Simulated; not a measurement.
# Zn3BiO: what a guessed cell relaxes into, part 3 of 3

The task: take a trial cell of Zn3BiO to zero force and stress.

DFT PBE, scalar-relativistic, plane waves, PAW.

### 5 Changing settings: lower_state_search standard

Contents of input.yaml:

```yaml
crystal:
  lattice:
    - [5.3920322287, 0.0, 0.0]
    - [0.0, 5.3920322287, 0.0]
    - [0.0, 0.0, 5.3920322287]
  atoms:
    - { symbol: Zn, position: [0.0, 0.5, 0.5] }
    - { symbol: Zn, position: [0.5, 0.0, 0.5] }
    - { symbol: Zn, position: [0.5, 0.5, 0.0] }
    - { symbol: Bi, position: [0.5, 0.5, 0.5] }
    - { symbol: O, position: [0.0, 0.0, 0.0] }
basis:
  ecutwfc: 420
kpoints:
  mp_grid: { grid: [8, 8, 8] }
hamiltonian:
  xc: pbe
scf:
  occupations: { method: gaussian, width: 0.1 }
  lower_state_search: standard
output:
  forces: true
  eigenvalues: true
  stress: true
```

Started as:

```sh
> dft run input.yaml --threads 1 --pin off --max-ram 2560MiB --backend cpu --events-out ev --progress --plain --runs-dir out
```

Standard output, cut to the lines that bear on the results:

```text
Warning: RAYON_NUM_THREADS=1 ignored (pool sized by the plan → 1); use --threads N
[...]
Pseudopotentials: kind: paw
Pseudopotential: Zn, paw, valence charge 12, recommended cutoff 420 eV (normal), Zn.paw
Pseudopotential: Bi, paw, valence charge 15, recommended cutoff 420 eV (normal), Bi.paw
Pseudopotential: O, paw, valence charge 6, recommended cutoff 420 eV (normal), O.paw
Functional definition: PBE
[...]
Crystal: 5 atoms, lattice volume = 156.768 Å³
[...]
  atom   2  Zn    -0.00000000    -0.00000000    -0.00000000
  atom   3  Zn     0.00000000    -0.00000000    -0.00000000
  atom   4  Bi     0.00000000     0.00000000     0.00000000
  atom   5  O     -0.00000000    -0.00000000     0.00000000
[...]
--- Stress (GPa, compression-positive) ---
        0.005876       0.000000       0.000000
        0.000000       0.005876       0.000000
        0.000000       0.000000       0.005876
  P = ⅓ Tr σ = 0.0059 GPa (0.059 kbar)
--- Band table (eV; the first three rows and the last of 35) ---
[...]
```

Wall time 33 s (1 thread of Intel Xeon at 2.50GHz (Skylake/Cascade Lake), shared host); peak memory 0.5 GiB.

```tsv
run	ending	energy change	pressure (GPa)	gap (eV)	force (eV/Å)	cycles	time
step 4	converged	0	0.0	0.00	0.00	-	3.8 min
variant	converged	0.0 meV/atom	0.0	0.00	0.00	10	33 s
```

The changed input (search for lower states) leaves the energy the same to the digits printed.

### 6 Outcome

This closing draws on all 3 parts. Changes of volume or cell count from the first structure of part 1.

| quantity | value |
| --- | --- |
| symmetry at the end (tolerance 0.05 Å) | space group Pm-3m (No. 221) |
| conventional cell | a = 5.392 Å, b = 5.392 Å, c = 5.392 Å, α = 90.00°, β = 90.00°, γ = 90.00° |
| volume | 31.35 Å³/atom |
| energy over the elements (uncorrected; H, N, O, F and Cl as molecules) | +0.90 eV/atom |
| gap on the mesh | none (metal) |

What this shows: The space group Pm-3m (No. 221) is kept, and the volume per atom grows by 83.6 % from the first guess. With a positive formation energy it can't be a ground state. No finished test with a distortion of lower symmetry is shown, so the end may be a saddle point. Spin-orbit coupling is left out for Bi. Spin polarisation is off in the runs that give these values; a magnetic solution could lie lower.
